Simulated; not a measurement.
# Mg on a two-dimensional sheet of C of the honeycomb type: an adsorbate along a line and in height, part 2 of 2

Aim: map the energy of Mg on a two-dimensional sheet of C of the honeycomb type (8 atoms of substrate and one adsorbate in a 2 × 2 cell) over two coordinates, and find its wells, ridges and stiffness.

DFT PBE+D3(BJ), scalar-relativistic, plane waves, PAW. Earlier steps stand in the parts before.

### Step 7. Grid point (0.00 Å, 3.23 Å)

Contents of input.yaml:

```yaml
crystal:
  lattice:
    - [4.9314011428, 1.0e-10, 0.0]
    - [-2.4657005715, 4.2707186659, 0.0]
    - [0.0, 0.0, 17.0]
  atoms:
    - { symbol: C, position: [0.1666666667, 0.3333333333, 0.2352941176] }
    - { symbol: C, position: [0.1666666667, 0.8333333333, 0.2352941176] }
    - { symbol: C, position: [0.6666666667, 0.3333333333, 0.2352941176] }
    - { symbol: C, position: [0.6666666667, 0.8333333333, 0.2352941176] }
    - { symbol: C, position: [0.3333333333, 0.1666666667, 0.2352941176] }
    - { symbol: C, position: [0.3333333333, 0.6666666667, 0.2352941176] }
    - { symbol: C, position: [0.8333333333, 0.1666666667, 0.2352941176] }
    - { symbol: C, position: [0.8333333333, 0.6666666667, 0.2352941176] }
    - { symbol: Mg, position: [0.1666666667, 0.3333333333, 0.4252941176] }
basis:
  ecutwfc: 420
kpoints:
  mp_grid: { grid: [6, 6, 1] }
hamiltonian:
  xc: pbe
  pseudopotentials: { kind: paw, paw: { folder: soft_1 } }
  dispersion: d3bj
scf:
  occupations: { method: gaussian, width: 0.1 }
output:
  forces: true
  eigenvalues: true
  write_density: true
  write_potential: true
  elf: true
  volumetric_format: npy
efield:
  axis: 3
  dipole_correction: true
  ramp_width: 0.04
```

Run with:

```bash
$ dft run input.yaml --threads 1 --pin off --max-ram 3072MiB --backend cpu --events-out ev --progress --plain --runs-dir out
```

Standard output:

```text
[... 41 lines left out ...]
SCF 1 converged in 15 iterations: F = -3931.006445 eV  dr2 = 7.40e-8
WARN: The output density's exchange-correlation potential varies sharply where the density is thin. Do not read a vacuum level from v_tot or v_xc, or from such a field of the output density. On a cell that repeats whose density bears no net charge and no dipole along the vacuum's axis use v_es (v_loc + v_h of the components); under efield.dipole_correction with no amplitude use v_es + v_field, which holds any external_charges[].barrier, or the levels of the report's work_function block, which leave it out; under a non-zero efield.amplitude the vacuum is tilted and has no level; on a cell that repeats and bears such a dipole with no correction it is tilted too, and efield.dipole_correction with no amplitude gives each side of its ramp a level where efield: is served; in a cell that repeats whose density bears a net charge (total_charge, or a fill off its count) it is curved and has none; of a slab under crystal.periodic whose density bears no net charge use v_es, which has a level on each side, short of where the two are joined; of another it falls or rises all the way out and has none; of a slab beside external_charges read slab_vacuum_level instead, which it has where they leave it neutral. The grid or the basis barely resolves most such structure, and the values can differ between equally converged runs; as a rule a tighter scf.convergence.dr2_threshold does not remove it. Where the density itself ripples (under the LDA too) a higher basis.ecutwfc lessens it. The files hold the spikes' plane waves up to the density's cutoff. Files: v_tot_of_output_density and the like, and their columns of v_z.tsv (output.write_potential); v_xc_of_output_density and the like, and their columns of v_comp_z.tsv (output.write_potential_components). Measured: with its Gaussian average of σ = 0.25 Å subtracted twice, the exchange-correlation potential is over 0.1 eV at 164 of the grid points where the equally averaged density (valence and model cores) is under 1e-3 e/Å³, and 0.226 eV at the most among them, at an averaged density of 7.6e-8 e/Å³. The input density's (outcome.potential() and, of a run that writes arrays, v_tot and v_xc) is over 0.1 eV, so measured, at 1 points of its own thin density, 0.110 eV at the most. See output.write_potential in the manual, Limitations
SCF converged after 15 iterations
Free energy (F): -3931.006445 eV
Harris-Foulkes:  -3931.006445 eV  (|F-HF|=2.60e-8)
Internal energy: -3931.004255 eV  (E = F + TS)
E sigma→0 (E₀):  -3931.005350 eV
Entropy (-TS):   -0.002190 eV (-0.243 meV/atom)
Fermi energy:    -1.314035 eV
Dipole field:    D = -0.003972 V/Å  (p = -0.007859 e·Å, saw-weighted, corrected)
Work function:   Φ+ = 4.2688 eV   Φ− = 4.2013 eV
Levels:          The Fermi level and band energies are counted from a zero that moves with the ramp; work functions are not
--- Per-component energies (eV) ---
  E_band       = -761.064616
  E_kinetic    = 774.774866
  E_local      = -14601.725357  (includes V_loc(G=0)·N_el)
  E_nonlocal   = 385.531837
  E_hartree    = 6642.005416
  E_xc         = -399.011502
  E_vxc        = -492.603894  (∫ρ·V_xc dr)
  E_paw        = -1104.122479  (= ΣΔE_a)
  E_vpaw       = -110.930381  (= ΣTr[D̂ρ^β])
  E_aug_tail   = -0.000015  (compensation charges beyond the density's cutoff)
  E_efield     = 0.000016  (sawtooth field / dipole correction)
  E_vefield    = -0.141085  (∫n·V_field dr)
  E_ewald      = 4372.632544
  E_disp       = -1.089581  (pairwise vdW)
  E_smearing   = -0.002190  (= −TS)
  E_closure    = -0.000000  (closes the sum)
  Σ components = -3931.006445   (vs F -3931.006445, Δ=0.00e0)
--- Forces (eV/Å), atoms counted from 1 ---
  atom   1  C     -0.00000000    -0.00000000     0.01629495
  atom   2  C      0.00211759     0.00122259     0.00028544
  atom   3  C      0.00000000    -0.00244518     0.00028544
  atom   4  C     -0.00211759     0.00122259     0.00028544
  atom   5  C      0.08509644    -0.04913046    -0.02358643
  atom   6  C     -0.00000000     0.09826091    -0.02358643
  atom   7  C     -0.08509644    -0.04913046    -0.02358643
  atom   8  C      0.00000000     0.00000000     0.04552927
  atom   9  Mg     0.00000000     0.00000000     0.00769188
  max |Σ_I F_I| component: 3.87e-4 eV/Å
--- Band table (eV; the first three rows and the last of 7) ---
  k-point 0: bands = ["-77.2929", "-44.0637", "-44.0555", "-44.0555", "-20.9404", "-15.7090", "-15.6859", "-15.6859", "-14.6619", "-14.6619", "-14.6542", "-9.1200", "-7.8393", "-7.8393", "-7.8308", "-4.4436", "-4.4436", "-3.8792", "-3.7971", "-3.7971", "-2.6813", "0.1772", "0.1772", "0.1874", "1.0677", "2.3122", "3.3184", "4.0176", "4.0525", "4.0525"]
  k-point 1: bands = ["-77.2929", "-44.0637", "-44.0556", "-44.0555", "-20.7764", "-16.9590", "-16.0959", "-16.0859", "-13.9936", "-13.9935", "-13.1505", "-8.9232", "-8.3234", "-8.3178", "-7.6732", "-5.0961", "-4.7829", "-4.6792", "-3.9548", "-3.9081", "-2.4877", "0.4626", "0.4641", "1.2012", "1.3363", "2.5288", "2.8021", "3.5284", "3.6800", "4.2404"]
  k-point 2: bands = ["-77.2929", "-44.0637", "-44.0556", "-44.0556", "-20.2863", "-18.3560", "-16.5122", "-16.5039", "-12.8241", "-12.8225", "-11.0471", "-9.4684", "-9.4626", "-8.3382", "-7.1980", "-6.7375", "-6.1076", "-5.5779", "-4.1447", "-4.1024", "-1.9479", "1.0078", "1.0562", "1.1641", "1.8107", "3.1929", "3.2076", "3.4596", "4.0636", "4.6942"]
  k-point 6: bands = ["-77.2929", "-44.0637", "-44.0556", "-44.0556", "-19.0179", "-18.9818", "-18.9817", "-14.0158", "-14.0137", "-11.9783", "-9.1890", "-9.1779", "-9.1730", "-7.8413", "-7.8247", "-7.8176", "-6.9110", "-6.7765", "-6.7662", "-1.4951", "-1.4489", "-1.2048", "0.8990", "0.9023", "2.5565", "4.3980", "4.4037", "4.9020", "4.9361", "4.9499"]
```

Run time: 16 s. Hardware: 1 thread of Arm Neoverse V2, shared host; peak memory 0.44 GiB.

From the log: work function 4.27 eV (top face), 4.20 eV (bottom face); gap on the mesh 0.24 eV, too small against the smearing to count; dipole along +c -0.008 e·Å per cell.

Plane-averaged electrostatic potential energy of an electron across the slab, counted from the Fermi level:

z (Å), V (eV) and a bar:
```
     0.00       4.20 ##############################
     0.28       4.20 ##############################
     0.57       4.20 ##############################
     0.85       4.20 ##############################
     1.13       4.20 ##############################
     1.42       4.19 ##############################
     1.70       4.17 ##############################
     1.98       4.13 ##############################
     2.27       4.01 ##############################
     2.55       3.69 #############################
     2.83       2.85 #############################
     3.12       0.64 ##########################
     3.40      -5.80 ####################
     3.68     -18.55 #######
     3.97     -25.96 
     4.25     -21.21 #####
     4.53      -8.63 #################
     4.82      -0.33 #########################
     5.10       2.35 ############################
     5.38       3.26 #############################
     5.67       3.39 #############################
     5.95       3.11 #############################
     6.23       2.50 ############################
     6.52       1.41 ###########################
     6.80      -0.88 #########################
     7.08      -3.08 #######################
     7.37      -3.08 #######################
     7.65      -0.87 #########################
     7.93       1.51 ###########################
     8.22       2.68 ############################
     8.50       3.34 #############################
     8.78       3.75 #############################
     9.07       3.99 ##############################
     9.35       4.12 ##############################
     9.63       4.19 ##############################
     9.92       4.23 ##############################
    10.20       4.25 ##############################
    10.48       4.26 ##############################
    10.77       4.26 ##############################
    11.05       4.27 ##############################
    11.33       4.27 ##############################
    11.62       4.27 ##############################
    11.90       4.27 ##############################
    12.18       4.27 ##############################
    12.47       4.27 ##############################
    12.75       4.27 ##############################
    13.03       4.27 ##############################
```

Density in a lattice plane of the grid's cell (edges 4.93 and 17.00 Å, at 0.333 of the third edge), which holds C and Mg.

Values in e/Å³, 12 rows by 6 columns:
```
 0.00  0.00  0.00  0.00  0.00  0.00
 0.00  0.00  0.00  0.00  0.00  0.00
 0.00  0.00  0.00  0.00  0.00  0.00
 0.00  0.00  0.00  0.00  0.00  0.00
 0.00  0.00  0.00  0.00  0.00  0.00
 0.04  0.07  0.04  0.02  0.01  0.02
 0.18 22.78  0.22  0.04  0.01  0.04
 0.04  0.06  0.04  0.03  0.03  0.03
 0.97  1.56  0.98  0.98  1.57  0.98
 0.09  0.13  0.09  0.09  0.13  0.09
 0.00  0.00  0.00  0.00  0.00  0.00
 0.00  0.00  0.00  0.00  0.00  0.00
```
Columns run along the first of these edges and rows up along the second, over one cell in 6 and 12 even steps from the bottom left corner. Atoms in the plane (fractional): C at (0.17, 0.24), C at (0.67, 0.24), Mg at (0.17, 0.43).

ELF in the same plane.

Values, 12 rows by 6 columns:
```
0.00 0.00 0.00 0.00 0.00 0.00
0.00 0.00 0.00 0.00 0.00 0.00
0.00 0.00 0.00 0.00 0.00 0.00
0.01 0.04 0.01 0.00 0.00 0.00
0.81 0.95 0.80 0.09 0.00 0.09
0.95 0.65 0.94 0.75 0.06 0.76
0.10 0.16 0.12 0.84 0.12 0.85
0.09 0.17 0.09 0.04 0.07 0.04
0.76 0.15 0.75 0.74 0.16 0.75
0.27 0.47 0.28 0.28 0.47 0.28
0.00 0.00 0.00 0.00 0.00 0.00
0.00 0.00 0.00 0.00 0.00 0.00
```
Columns run along the first of these edges and rows up along the second, over one cell in 6 and 12 even steps from the bottom left corner. Atoms in the plane (fractional): C at (0.17, 0.24), C at (0.67, 0.24), Mg at (0.17, 0.43).

Both are smooth fields of the valence electrons: close to the nuclei they are not physical.

Maxima of ELF outside the ion cores: 1.00 outside the outer layer, 1.8 Å from Mg; 0.94 on the C–C line, 0.6 Å from C.

### Step 8. The run at (1.90 Å, 1.57 Å)

Edit input.yaml of step 7 so:

```diff
@@ -14,3 +14,3 @@
     - { symbol: C, position: [0.8333333333, 0.6666666667, 0.2352941176] }
-    - { symbol: Mg, position: [0.1666666667, 0.3333333333, 0.4252941176] }
+    - { symbol: Mg, position: [0.3888888889, 0.1111111111, 0.3276470588] }
 basis:
@@ -28,6 +28,2 @@
   eigenvalues: true
-  write_density: true
-  write_potential: true
-  elf: true
-  volumetric_format: npy
 efield:
```

Run with:

```bash
$ dft run input.yaml --threads 1 --pin off --max-ram 3072MiB --backend cpu --events-out ev --progress --plain --runs-dir out
```

Standard output (excerpt; [...] marks lines left out):

```text
Warning: RAYON_NUM_THREADS=1 ignored (pool sized by the plan → 1); use --threads N
[...]
Pseudopotentials: kind: paw
Pseudopotential: C, paw, valence charge 4, recommended cutoff 420 eV (normal), <dir>
Pseudopotential: Mg, paw, valence charge 10, recommended cutoff 420 eV (normal), <dir>
Functional definition: PBE
[...]
Crystal: 9 atoms, lattice volume = 358.031 Å³
Basis set: ecut = 420 eV, 6999 PW (Γ), exchange–correlation on 72×72×240 points (8 copies of the dense FFT grid, shifted against one another)
Bands: 30, of which v1, the nominal top of the filled ones, is band 21 counted from 1 (20 counted from 0)
Symmetry: 2 space group operations
Space group: Cm (ITA 8), of the structure as read, at distance tolerance 7.1e-5 Å
k-points: 13 of 36 (time reversal used)
[...]
SCF converged after 14 iterations
Free energy (F): -3926.752503 eV
[...]
E sigma→0 (E₀):  -3926.743122 eV
Entropy (-TS):   -0.018763 eV (-2.085 meV/atom)
Fermi energy:    -0.861150 eV
Dipole field:    D = -0.025437 V/Å  (p = -0.050331 e·Å, saw-weighted, corrected)
Work function:   Φ+ = 4.0772 eV   Φ− = 3.6447 eV
Levels:          The Fermi level and band energies are counted from a zero that moves with the ramp; work functions are not
[...]
--- Forces (eV/Å), atoms counted from 1 ---
  atom   1  C     -0.16922187     0.09770029    -0.01454595
  atom   2  C     -0.36409775    -1.37083264    -1.31431073
  atom   3  C      1.00512702     1.00073422    -1.31431073
  atom   4  C      0.42126871    -0.24321960    -0.30567362
  atom   5  C     -3.01131994     1.73858638   -10.66341109
  atom   6  C      0.22324405    -0.05295822     0.01988637
  atom   7  C      0.15748519    -0.16685590     0.01988637
  atom   8  C     -0.60612053     0.34994385    -0.06025558
[...]
--- Band table (eV; the first three rows and the last of 13) ---
[...]
```

Wall time 17 s (1 thread of Arm Neoverse V2, shared host); peak memory 0.46 GiB.

This gives work function 4.08 eV (top face), 3.64 eV (bottom face); dipole along +c -0.050 e·Å per cell.

### Step 9. Grid point (1.90 Å, 2.33 Å)

Edit input.yaml of step 8 so:

```diff
@@ -14,3 +14,3 @@
     - { symbol: C, position: [0.8333333333, 0.6666666667, 0.2352941176] }
-    - { symbol: Mg, position: [0.3888888889, 0.1111111111, 0.3276470588] }
+    - { symbol: Mg, position: [0.3888888889, 0.1111111111, 0.3723529412] }
 basis:
```

Run with:

```bash
$ dft run input.yaml --threads 1 --pin off --max-ram 3072MiB --backend cpu --events-out ev --progress --plain --runs-dir out
```

Standard output (excerpt; [...] marks lines left out):

```text
[...]
SCF converged after 18 iterations
Free energy (F): -3930.258068 eV
[...]
E sigma→0 (E₀):  -3930.244522 eV
Entropy (-TS):   -0.027091 eV (-3.010 meV/atom)
Fermi energy:    -0.863616 eV
Dipole field:    D = -0.055806 V/Å  (p = -0.110419 e·Å, saw-weighted, corrected)
Work function:   Φ+ = 4.3460 eV   Φ− = 3.3973 eV
Levels:          The Fermi level and band energies are counted from a zero that moves with the ramp; work functions are not
[...]
--- Forces (eV/Å), atoms counted from 1 ---
  atom   1  C     -0.27301084     0.15762288    -0.30560759
  atom   2  C     -0.10918939    -0.47822319    -0.17639207
  atom   3  C      0.35955873     0.33367238    -0.17639207
  atom   4  C      0.09663575    -0.05579267     0.07334773
  atom   5  C     -0.31421760     0.18141362    -0.27770223
  atom   6  C      0.05488218    -0.14952643    -0.07395340
  atom   7  C      0.15693477     0.02723385    -0.07395340
  atom   8  C     -0.06700805     0.03868712    -0.23035979
[...]
--- Band table (eV; the first three rows and the last of 13) ---
[...]
```

Wall time 24 s (1 thread of Arm Neoverse V2, shared host); peak memory 0.46 GiB.

Read from this run: work function 4.35 eV (top face), 3.40 eV (bottom face); dipole along +c -0.110 e·Å per cell.

### Step 10. Grid point (1.90 Å, 3.23 Å)

Edit input.yaml of step 9 so:

```diff
@@ -14,3 +14,3 @@
     - { symbol: C, position: [0.8333333333, 0.6666666667, 0.2352941176] }
-    - { symbol: Mg, position: [0.3888888889, 0.1111111111, 0.3723529412] }
+    - { symbol: Mg, position: [0.3888888889, 0.1111111111, 0.4252941176] }
 basis:
```

Run with:

```bash
$ dft run input.yaml --threads 1 --pin off --max-ram 3072MiB --backend cpu --events-out ev --progress --plain --runs-dir out
```

Standard output (excerpt; [...] marks lines left out):

```text
[...]
SCF converged after 15 iterations
Free energy (F): -3931.007413 eV
[...]
E sigma→0 (E₀):  -3931.006165 eV
Entropy (-TS):   -0.002498 eV (-0.278 meV/atom)
Fermi energy:    -1.317683 eV
Dipole field:    D = -0.003417 V/Å  (p = -0.006761 e·Å, saw-weighted, corrected)
Work function:   Φ+ = 4.2672 eV   Φ− = 4.2091 eV
Levels:          The Fermi level and band energies are counted from a zero that moves with the ramp; work functions are not
[...]
--- Forces (eV/Å), atoms counted from 1 ---
  atom   1  C     -0.04886928     0.02821469    -0.01842403
  atom   2  C     -0.01132000    -0.09921076    -0.01649936
  atom   3  C      0.08025904     0.05940879    -0.01649936
  atom   4  C      0.01635603    -0.00944316     0.03727342
  atom   5  C     -0.05335457     0.03080428     0.01218159
  atom   6  C      0.00437687    -0.02104645     0.00413980
  atom   7  C      0.02041519     0.00673274     0.00413980
  atom   8  C     -0.01130571     0.00652736    -0.00761088
[...]
--- Band table (eV; the first three rows and the last of 13) ---
[...]
```

It took 25 s on 1 thread of Arm Neoverse V2, shared host; peak memory 0.46 GiB.

This gives work function 4.27 eV (top face), 4.21 eV (bottom face); gap on the mesh 0.23 eV, too small against the smearing to count; dipole along +c -0.007 e·Å per cell.

### Step 11. Energy over the grid

43 points were computed, 12 more follow by symmetry, and 8 have no value (skipped by design, atoms too close, or no result). Energies in eV, from the lowest computed point:

| height of Mg9 above the plane of C1 (Å) ↓, position of Mg9 along the long diagonal of the hexagonal surface cell, from above C1 (Å) → | 0.00 | 0.47 | 0.95 | 1.42 | 1.90 | 2.37 | 2.85 | 3.32 | 3.80 |
| --- | --- | --- | --- | --- | --- | --- | --- | --- | --- |
| 3.93 | 0.07 | 0.07 | 0.07 | 0.07 | 0.07 | 0.07 | 0.07 | 0.07 | 0.07 |
| 3.23 | 0.00 | 0.00 | 0.00 | 0.00 | 0.00 | 0.00 | 0.00 | 0.00 | 0.00 |
| 2.73 | 0.22 | 0.22 | 0.22 | 0.22 | 0.22 | 0.19 | 0.17 | 0.19 | 0.22 |
| 2.33 | 0.78 | 0.76 | 0.76 | 0.78 | 0.75 | 0.70 | 0.69 | 0.70 | 0.75 |
| 1.95 | 1.62 | 1.56 | 1.56 | 1.62 | 1.50 | 1.24 | 1.11 | 1.24 | 1.50 |
| 1.57 | 4.95 | 4.55 | 4.55 | 4.95 | 4.26 | 2.87 | 2.21 | 2.87 | 4.26 |
| 1.19 | – | – | – | – | – | – | 5.64 | – | – |

Geometry at the lowest point:

```xyz
9
Lattice="4.931 0.000 0.000 -2.466 4.271 0.000 0.000 0.000 17.000" Properties=species:S:1:pos:R:3 pbc="T T T"
C     0.000    1.424    4.000
C    -1.233    3.559    4.000
C     2.466    1.424    4.000
C     1.233    3.559    4.000
C     1.233    0.712    4.000
C     0.000    2.847    4.000
C     3.699    0.712    4.000
C     2.466    2.847    4.000
Mg    2.466    0.000    7.230
```

On the same grid, dipole moment (e·Å):

```
height of Mg9 above the plane of C1 (Å) ↓, position of Mg9 along the long diagonal of the hexagonal surface cell, from above C1 (Å) →    0.00    0.47    0.95    1.42    1.90    2.37    2.85    3.32    3.80
                                                                                                                                 3.93   0.013   0.014   0.014   0.013   0.013   0.013   0.013   0.013   0.013
                                                                                                                                 3.23  −0.008  −0.007  −0.007  −0.008  −0.007  −0.004  −0.003  −0.004  −0.007
                                                                                                                                 2.73  −0.110  −0.109  −0.109  −0.110  −0.107  −0.101  −0.098  −0.101  −0.107
                                                                                                                                 2.33  −0.112  −0.112  −0.112  −0.112  −0.110  −0.106  −0.104  −0.106  −0.110
                                                                                                                                 1.95  −0.074  −0.072  −0.072  −0.074  −0.072  −0.068  −0.066  −0.068  −0.072
                                                                                                                                 1.57  −0.051  −0.053  −0.053  −0.051  −0.050  −0.045  −0.043  −0.045  −0.050
                                                                                                                                 1.19       –       –       –       –       –       –   0.034       –       –
```

### Step 12. Summary of results

This closing draws on all 2 parts.

| quantity | value |
| --- | --- |
| lowest point | (2.85 Å, 3.23 Å) [nearest 6 C at 3.53 Å] |
| highest computed point (blank points may lie higher) | (2.85 Å, 1.19 Å), 5.64 eV above the lowest |
| dipole moment (e·Å) | −0.112 at (0.00 Å, 2.33 Å) to 0.034 at (2.85 Å, 1.19 Å); −0.003 at the lowest point |
| time for all points | 14 min on 1 thread, shared host |

What this shows: The lowest computed point is at (2.85 Å, 3.23 Å) [nearest 6 C at 3.53 Å]. The highest computed point, (2.85 Å, 1.19 Å) [nearest 6 C at 1.86 Å], lies 5.64 eV above the lowest. The host is rigid and the atom is kept to this plane, so wells and barriers of the map are not those of diffusion. The gap on the mesh closes on part of the grid. The runs have no spin polarisation; an open-shell atom or a torn bond's fragment regains its moment more than about 2.3 Å from its partners, so points where that holds lie too high, by up to some tenths of an eV; an intact closed-shell molecule is not affected. Where forces pass 15 eV/Å atoms stand far too close, the PAW spheres overlap strongly and those numbers are rough.

Counted by bands, a gap of 0.02 to 0.04 eV stays open on the mesh in 3 runs that read as metallic: the smearing reaches across it.
